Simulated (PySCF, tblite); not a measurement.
**C4H12AsB: geometry, infrared bands and NMR shifts**

What infrared bands and NMR shifts should C4H12AsB (`C=C(C)C[BH2-][AsH3+]`) show?

Programs: tblite 0.8.0 and PySCF 2.14.0, with density-fitted response routines of our own. Each step states its level of theory. These are calculated values for one molecule in the gas phase, unless marked as measured. Atoms are numbered from 0 throughout.

### Step 1. Starting geometry

18 atoms, charge 0, multiplicity 1; geometry from: force field or distance geometry start.

Bonds of the start (Å): C0–C1 1.33, C1–C2 1.49, C1–C3 1.50, C3–B4 1.59, B4–As5 2.05, C0–H6 1.11, C0–H7 1.09, C2–H8 1.14, C2–H9 1.12, C2–H10 1.09, C3–H11 1.12, C3–H12 1.11, B4–H13 1.18, B4–H14 1.20, As5–H15 1.57, As5–H16 1.58, As5–H17 1.58.

### Step 2. Optimising the geometry with GFN2-xTB

Job settings and geometry (Å):

```
{"job": {"kind": "relax", "xc": "GFN2-xTB", "basis": "xTB"}, "charge": 0, "multiplicity": 1}
C     -1.416200     1.715900    -0.170400
C     -1.236200     0.443800    -0.504100
C     -2.265800    -0.583900    -0.171000
C      0.051200     0.102100    -1.185500
B      0.940400    -0.947800    -0.383700
As     2.817400    -0.209600    -0.001300
H     -2.385200     1.928900     0.328700
H     -0.697100     2.504800    -0.372600
H     -2.999500    -0.480400    -1.031900
H     -2.852000    -0.221300     0.713300
H     -1.886100    -1.596500    -0.066500
H     -0.182500    -0.382200    -2.163500
H      0.593800     1.046300    -1.393800
H      0.468400    -1.298300     0.640400
H      1.119600    -1.908400    -1.083500
H      3.364700    -0.821400     1.342600
H      2.744300     1.364900     0.111200
H      3.812200    -0.650600    -1.149800
```

Run with:

```sh
OMP_NUM_THREADS=1 python probes_run.py task.json out
```

This one command runs all jobs of the session in turn.

What it wrote:

```text
step      E/eV     max force
  0    -494.90609    1.933
  1    -495.14998    1.345
  2    -495.39659    1.262
  3    -495.61448    1.201
  4    -495.75261    0.903
  5    -495.81002    0.905
  6    -495.85883    0.560
  7    -495.89342    0.552
  8    -495.91966    0.278
  9    -495.93983    0.407
 10    -495.95868    0.387
 11    -495.97464    0.378
 12    -495.98373    0.232
 13    -495.98760    0.137
 14    -495.98986    0.102
 15    -495.99183    0.133
 16    -495.99376    0.134
 17    -495.99562    0.107
 18    -495.99738    0.118
 19    -495.99908    0.102
 20    -496.00082    0.119
 21    -496.00249    0.110
 22    -496.00388    0.096
 23    -496.00506    0.107
 24    -496.00626    0.094
 25    -496.00767    0.117
 26    -496.00937    0.117
 27    -496.01123    0.103
 28    -496.01318    0.109
 29    -496.01538    0.107
 30    -496.01797    0.123
 31    -496.02097    0.147
 32    -496.02435    0.176
 33    -496.02819    0.197
 34    -496.03260    0.186
 35    -496.03758    0.169
 36    -496.04278    0.218
 37    -496.04789    0.208
 38    -496.05315    0.156
 39    -496.05879    0.172
 40    -496.06400    0.168
 41    -496.06792    0.183
 42    -496.07008    0.165
 43    -496.07161    0.140
 44    -496.07375    0.101
 45    -496.07538    0.088
 46    -496.07717    0.099
 47    -496.07884    0.121
 48    -496.08057    0.102
 49    -496.08213    0.083
 50    -496.08371    0.102
 51    -496.08501    0.100
 52    -496.08659    0.089
 53    -496.08875    0.114
 54    -496.09162    0.131
 55    -496.09451    0.117
 56    -496.09681    0.110
 57    -496.09845    0.087
 58    -496.09947    0.143
 59    -496.10104    0.109
 60    -496.10293    0.113
 61    -496.10624    0.121
 62    -496.10823    0.110
 63    -496.11145    0.122
 64    -496.11473    0.124
 65    -496.11979    0.198
 66    -496.12596    0.213
 67    -496.13244    0.191
 68    -496.13719    0.160
 69    -496.14113    0.150
 70    -496.14400    0.297
 71    -496.15003    0.238
 72    -496.15482    0.178
 73    -496.15847    0.069
 74    -496.15959    0.075
 75    -496.16156    0.077
 76    -496.16351    0.108
 77    -496.16592    0.134
 78    -496.16820    0.119
 79    -496.17018    0.106
 80    -496.17189    0.096
 81    -496.17367    0.098
 82    -496.17577    0.127
 83    -496.17793    0.121
 84    -496.17995    0.100
 85    -496.18208    0.125
 86    -496.18477    0.153
 87    -496.18775    0.168
 88    -496.19076    0.118
 89    -496.19361    0.126
 90    -496.19684    0.171
 91    -496.20095    0.191
 92    -496.20575    0.184
 93    -496.20950    0.143
 94    -496.21249    0.126
 95    -496.21522    0.165
 96    -496.21791    0.137
 97    -496.22149    0.131
 98    -496.22445    0.127
 99    -496.22737    0.130
100    -496.22930    0.115
101    -496.23071    0.085
102    -496.23215    0.094
103    -496.23384    0.112
104    -496.23575    0.134
105    -496.23807    0.148
106    -496.24129    0.131
107    -496.24672    0.129
108    -496.25014    0.135
109    -496.25409    0.140
110    -496.25817    0.150
111    -496.26336    0.142
112    -496.26875    0.233
113    -496.27175    0.243
114    -496.27686    0.168
115    -496.27992    0.128
116    -496.28229    0.076
117    -496.28380    0.088
118    -496.28520    0.088
119    -496.28658    0.079
120    -496.28780    0.076
121    -496.28858    0.076
122    -496.28924    0.073
123    -496.29008    0.072
124    -496.29123    0.077
125    -496.29267    0.097
126    -496.29422    0.093
127    -496.29556    0.068
128    -496.29661    0.067
129    -496.29746    0.069
130    -496.29829    0.072
131    -496.29912    0.067
132    -496.29987    0.061
133    -496.30051    0.061
134    -496.30109    0.059
135    -496.30174    0.066
136    -496.30263    0.064
137    -496.30374    0.073
138    -496.30473    0.074
139    -496.30534    0.043
140    -496.30563    0.040
141    -496.30579    0.030
142    -496.30592    0.028
143    -496.30607    0.023
144    -496.30617    0.024
145    -496.30628    0.023
146    -496.30638    0.025
147    -496.30653    0.030
148    -496.30674    0.043
149    -496.30704    0.056
150    -496.30739    0.053
151    -496.30767    0.034
152    -496.30786    0.033
153    -496.30803    0.037
154    -496.30828    0.045
155    -496.30860    0.041
156    -496.30894    0.042
157    -496.30925    0.042
158    -496.30951    0.055
159    -496.30993    0.043
160    -496.31048    0.038
161    -496.31111    0.055
162    -496.31162    0.071
163    -496.31228    0.066
164    -496.31306    0.078
165    -496.31382    0.138
166    -496.31332    0.168
167    -496.31493    0.115
168    -496.31591    0.094
169    -496.31698    0.093
170    -496.31831    0.263
171    -496.31954    0.160
172    -496.32139    0.080
173    -496.32139    0.194
174    -496.32249    0.070
175    -496.32292    0.047
176    -496.32355    0.037
177    -496.32381    0.035
178    -496.32392    0.034
179    -496.32415    0.036
180    -496.32434    0.037
181    -496.32452    0.040
182    -496.32468    0.033
183    -496.32494    0.033
184    -496.32512    0.037
185    -496.32528    0.024
186    -496.32542    0.021
187    -496.32558    0.019
188    -496.32573    0.023
189    -496.32584    0.021
190    -496.32594    0.023
191    -496.32607    0.025
192    -496.32623    0.029
193    -496.32638    0.027
194    -496.32647    0.020
195    -496.32655    0.019
196    -496.32663    0.021
197    -496.32672    0.023
198    -496.32682    0.021
199    -496.32689    0.015
200    -496.32693    0.010
201    -496.32695    0.008
```

The steps of the relaxation: (not every step is listed)

| step | energy from step 0 (eV) | largest force (eV/Å) |
| --- | --- | --- |
| 0 | 0.0000 | 1.9334 |
| 1 | -0.2439 | 1.3449 |
| 2 | -0.4905 | 1.2622 |
| 3 | -0.7084 | 1.2009 |
| 4 | -0.8465 | 0.9034 |
| 5 | -0.9039 | 0.9048 |
| 6 | -0.9527 | 0.5597 |
| 7 | -0.9873 | 0.5518 |
| 8 | -1.0136 | 0.2777 |
| 26 | -1.1033 | 0.1170 |
| 44 | -1.1677 | 0.1008 |
| 62 | -1.2021 | 0.1099 |
| 80 | -1.2658 | 0.0964 |
| 98 | -1.3184 | 0.1268 |
| 116 | -1.3762 | 0.0758 |
| 134 | -1.3950 | 0.0594 |
| 152 | -1.4018 | 0.0327 |
| 170 | -1.4122 | 0.2632 |
| 188 | -1.4196 | 0.0226 |
| 196 | -1.4205 | 0.0205 |
| 197 | -1.4206 | 0.0234 |
| 198 | -1.4207 | 0.0212 |
| 199 | -1.4208 | 0.0149 |
| 200 | -1.4208 | 0.0102 |
| 201 | -1.4209 | 0.0085 |

Distances of close pairs at the start and the end, largest changes first:

| bond | before (Å) | after (Å) | change (Å) |
| --- | --- | --- | --- |
| As5–H17 | 1.582 | 1.481 | -0.101 |
| As5–H16 | 1.580 | 1.482 | -0.098 |
| As5–H15 | 1.575 | 1.490 | -0.085 |
| B4–As5 | 2.053 | 2.125 | +0.072 |
| C2–H8 | 1.136 | 1.089 | -0.047 |
| C3–B4 | 1.592 | 1.638 | +0.046 |
| C2–H9 | 1.121 | 1.088 | -0.033 |
| C0–H6 | 1.111 | 1.079 | -0.031 |

The next job starts from the end point, and lists it.

### Step 3. Harmonic vibrations with GFN2-xTB

Job settings and geometry (Å):

```
{"job": {"kind": "ir", "xc": "GFN2-xTB", "basis": "xTB"}, "charge": 0, "multiplicity": 1}
C     -0.602983     1.733213    -0.674411
C     -0.903245     0.436598    -0.730619
C     -1.851137    -0.190895     0.241755
C     -0.235101    -0.489897    -1.692875
B      0.947166    -1.338196    -0.940021
As     1.788466    -0.003419     0.483547
H     -1.069077     2.399963     0.035010
H      0.054929     2.190924    -1.400031
H     -2.632318    -0.737702    -0.283306
H     -2.312335     0.554356     0.886405
H     -1.306374    -0.908860     0.863246
H     -0.968843    -1.175239    -2.118193
H      0.178624     0.093834    -2.517519
H      0.584770    -2.229037    -0.232888
H      1.881344    -1.632073    -1.618571
H      2.982850    -0.473372     1.239453
H      1.084052     0.445173     1.707813
H      2.370453     1.330946     0.210031
```

What it wrote:

```text
mode    cm-1     km/mol
  1      62.5      2.21
  2      94.9      4.28
  3     127.6      5.61
  4     155.7      1.47
  5     202.0      0.54
  6     223.3      2.83
  7     245.1      0.24
  8     302.1      0.85
  9     364.0     18.68
 10     391.6     11.48
 11     426.5      1.23
 12     521.8      0.38
 13     660.8      3.12
 14     705.7      0.03
 15     805.5      6.43
 16     817.6     14.37
 17     842.1     20.67
 18     889.4    385.87
 19     908.5    175.98
 20     938.7     39.47
 21     971.4      6.78
 22     991.8     44.99
 23    1009.2     71.44
 24    1017.2     32.56
 25    1031.3     25.57
 26    1035.6     33.42
 27    1133.1     10.19
 28    1193.0     64.77
 29    1239.5     35.32
 30    1291.2     23.65
 31    1389.6      9.30
 32    1412.8      9.94
 33    1466.5      4.50
 34    1475.1      2.02
 35    1495.1      5.92
 36    1687.2     40.34
 37    1997.3    546.05
 38    2043.8    516.98
 39    2047.9    380.22
 40    2403.7    147.10
 41    2433.4    159.77
 42    2940.7     37.88
 43    2972.5     51.23
 44    2992.0     42.05
 45    3021.4     30.11
 46    3029.8     28.12
 47    3053.1     31.11
 48    3084.2     59.79
```

The strongest bands and the atoms that carry them (share of the mass-weighted mode):

| cm⁻¹ | km/mol | atoms |
| --- | --- | --- |
| 889 | 385.9 | H16 16 %, H17 15 %, H15 12 %, B4 11 % |
| 908 | 176.0 | C2 17 %, C3 15 %, H14 13 % |
| 1009 | 71.4 | H15 45 %, H16 30 %, H17 18 % |
| 1997 | 546.0 | H15 98 % |
| 2044 | 517.0 | H16 90 % |
| 2048 | 380.2 | H17 91 % |
| 2404 | 147.1 | H13 85 % |
| 2433 | 159.8 | H14 87 % |

### Step 4. Shielding tensors: PBE0/pcSseg-1

Settings changed since step 3:

```diff
@@ -1,2 +1,2 @@
-{"job": {"kind": "ir", "xc": "GFN2-xTB", "basis": "xTB"}, "charge": 0, "multiplicity": 1}
+{"job": {"kind": "nmr", "xc": "PBE0", "basis": "pcSseg-1"}, "charge": 0, "multiplicity": 1}
 C     -0.602983     1.733213    -0.674411
```

Level: GIAO PBE0/pcSseg-1 NMR shielding, non-relativistic, gas phase.

What it wrote:

```text
coarse grid: 62896 points
cycle   1  E = -2419.4649664407  dE = -3.499e-01  |g| = 8.524e-01  |ddm| = 3.711e+00
cycle   2  E = -2419.4473793871  dE =  1.759e-02  |g| = 7.800e-01  |ddm| = 1.219e+00
cycle   3  E = -2419.5491761048  dE = -1.018e-01  |g| = 1.162e-01  |ddm| = 7.730e-01
cycle   4  E = -2419.5514211357  dE = -2.245e-03  |g| = 6.782e-02  |ddm| = 1.603e-01
cycle   5  E = -2419.5525463572  dE = -1.125e-03  |g| = 8.785e-03  |ddm| = 6.198e-02
cycle   6  E = -2419.5525646500  dE = -1.829e-05  |g| = 2.951e-03  |ddm| = 1.017e-02
cycle   7  E = -2419.5525667177  dE = -2.068e-06  |g| = 5.096e-04  |ddm| = 2.914e-03
final grid: 133584 points
cycle   8  E = -2419.5526026945  dE = -1.171e-07  |g| = 5.383e-04  |ddm| = 2.904e-03
cycle   9  E = -2419.5526026743  dE =  2.019e-08  |g| = 6.435e-04  |ddm| = 1.176e-03
cycle  10  E = -2419.5526027596  dE = -8.528e-08  |g| = 5.303e-05  |ddm| = 5.844e-04
cycle  11  E = -2419.5526027602  dE = -6.362e-10  |g| = 2.451e-05  |ddm| = 6.942e-05
converged SCF energy = -2419.5526027602

GIAO shielding tensors (ppm)
atom      isotropic    diamagn.    paramagn.     s11        s22        s33       span
  0 C       77.697     255.484    -177.787    -15.154    107.326    140.921    156.075
  1 C       16.741     263.312    -246.570   -112.251     -2.980    165.456    277.707
  2 C      161.066     248.077     -87.010    141.882    154.969    186.349     44.467
  3 C      158.103     247.328     -89.225    142.402    148.579    183.327     40.925
  4 B      122.884     186.416     -63.532     92.836    129.866    145.949     53.113
  5 As    1744.885    2878.275   -1133.390   1694.908   1720.555   1819.192    124.284
  6 H       27.141      32.849      -5.708     24.016     26.240     31.167      7.152
  7 H       27.142      33.111      -5.969     23.277     25.962     32.188      8.911
  8 H       29.854      29.212       0.642     25.721     27.831     36.011     10.290
  9 H       30.084      31.114      -1.031     26.262     28.479     35.511      9.250
 10 H       29.456      31.237      -1.781     25.244     30.700     32.425      7.181
 11 H       30.154      30.129       0.025     26.445     28.094     35.923      9.479
 12 H       29.757      31.418      -1.661     26.283     27.796     35.193      8.910
 13 H       28.912      28.891       0.021     24.887     28.457     33.391      8.504
 14 H       28.928      28.752       0.176     24.496     28.626     33.663      9.167
 15 H       28.347      28.982      -0.636     21.113     21.596     42.330     21.217
 16 H       28.451      31.172      -2.720     21.095     23.969     40.290     19.195
 17 H       28.388      30.461      -2.073     20.922     23.363     40.878     19.956
```

Run time: 37 s. Hardware: 1 thread of Arm Neoverse V1, shared host; peak memory 0.97 GiB.

The references, computed at this level on geometries of the same kind, shield at (ppm): 1H TMS 31.72, 13C TMS 186.9, 11B BF3·OEt2 100.1, 75As AsH3 1989. Their shielding less the atom's gives the shift. The references are single molecules in the gas phase. Shifts against hydride references such as AlH4− lie on their own scale. Atoms listed in one row are averaged.

| atoms | environment | σ (ppm) | δ (ppm) |
| --- | --- | --- | --- |
| C1 | fully substituted alkene carbon | 16.7 | 170.2 |
| C0 | terminal =CH2 carbon | 77.7 | 109.2 |
| C3 | allylic sp3 CH2 bonded to B | 158.1 | 28.8 |
| C2 | allylic methyl carbon | 161.1 | 25.9 |
| H6 | hydrogen on a terminal =CH2 carbon | 27.14 | 4.58 |
| H7 | hydrogen on a terminal =CH2 carbon | 27.14 | 4.57 |
| H15, H16, H17 | hydrogen on an arsenic bonded to B | 28.40 | 3.32 |
| H13, H14 | hydrogen on a boron bonded to C, As | 28.92 | 2.80 |
| H8, H9, H10 | hydrogen on an allylic methyl carbon | 29.80 | 1.92 |
| H11, H12 | hydrogen on an allylic sp3 CH2 bonded to B | 29.96 | 1.76 |
| B4 | boron bonded to C, As, 2 H | 122.9 | -22.8 |
| As5 | arsenic bonded to B, 3 H | 1745 | 244 |

The run also stored atomic charges by several schemes (e):

| atoms | Mulliken | IAO | Hirshfeld | ESP fit |
| --- | --- | --- | --- | --- |
| C0 | -0.10 | -0.39 | -0.14 | -0.75 |
| C1 | -0.53 | 0.05 | 0.02 | 0.39 |
| C2 | -0.14 | -0.42 | -0.12 | -0.51 |
| C3 | -0.23 | -0.38 | -0.14 | -0.41 |
| B4 | -0.03 | -0.38 | -0.05 | 0.23 |
| As5 | -0.04 | 0.55 | 0.34 | 0.27 |

Mayer bond orders: C0–C1 1.89, C1–C2 1.05, C1–C3 1.04, C3–B4 0.91, B4–As5 0.61.

Orbitals, density, ELF and potential are computed afterwards from the orbital file.

Frontier orbitals at PBE0/pcSseg-1, with the share of their density that lies nearest to each atom:

| orbital | energy (eV) | lies on |
| --- | --- | --- |
| HOMO | -6.78 | C0 36 %; C1 22 %; B4 8 % |
| LUMO | 0.22 | H16, H17 about 23 % each; As5 15 %; B4 10 % |

ELF in a plane through or near 6 of the atoms.

Ten even steps from '0' (0.00) to '9' (1.00):
```
0000000000000000000000000000
0000000000000000000000000000
0000000000000000000000000000
0000000011000001575100000000
0000001589500014999700000000
0000007999920137999810000000
0000017999930356899500000000
0000003799820462255200000000
0000001366520268786310000000
0000000135520146686310000000
0000000013311368654100000000
0000000023336527731000000000
0000002699748582620000000000
0000029999955679982000000000
0000019999942389996000000000
0000004899710059993000000000
0000000144200015630000000000
0000000000000000000000000000
0000000000000000000000000000
0000000000000000000000000000
```
The map spans 11.5 Å across and 9.4 Å up, centred on the molecule. Atoms in the plane (x, y in Å): C0 (1.0, 1.2), C3 (0.3, -1.1), H6 (1.5, 2.1), H11 (0.9, -2.0), H14 (-2.0, -1.8), H17 (-2.1, 1.7).

On the surface of density 0.002 e/bohr³ the electrostatic potential runs from -0.97 to 1.08 V.

### Step 5. Results

| quantity | value |
| --- | --- |
| strongest single infrared mode (GFN2-xTB) | 1997 cm⁻¹, 546 km/mol |
| zero-point energy (GFN2-xTB) | 88.0 kcal/mol |
| 13C shifts against TMS (PBE0/pcSseg-1) | 170.2, 109.2, 28.8, 25.9 ppm |
| 1H shifts against TMS (PBE0/pcSseg-1, means over atoms taken as alike) | 4.58, 4.57, 3.32, 2.80, 1.92, 1.76 ppm |
| 11B shifts against BF3·OEt2 (PBE0/pcSseg-1) | -22.8 ppm |
| 75As shifts against AsH3 (PBE0/pcSseg-1) | 244 ppm |
| surface potential, least and greatest | -0.97 V and 1.08 V |

**Reading.** The optimisation took 201 steps and gained 1.421 eV; among the close pairs (by a distance rule), As5–H17 changed most, from 1.582 to 1.481 Å. All 48 modes are real, so the xTB geometry is a minimum. The strongest single mode, at 1997 cm⁻¹, moves mainly H15. GFN2-xTB is a fitted tight-binding method: band positions and strengths are rough. Its intensities can rank the bands wrongly. At PBE0/pcSseg-1: The widest tensor belongs to C1: span 278 ppm, with a paramagnetic part of -247 ppm. Spin-orbit coupling is left out, which matters for shieldings and couplings at and beside the heavy atoms.
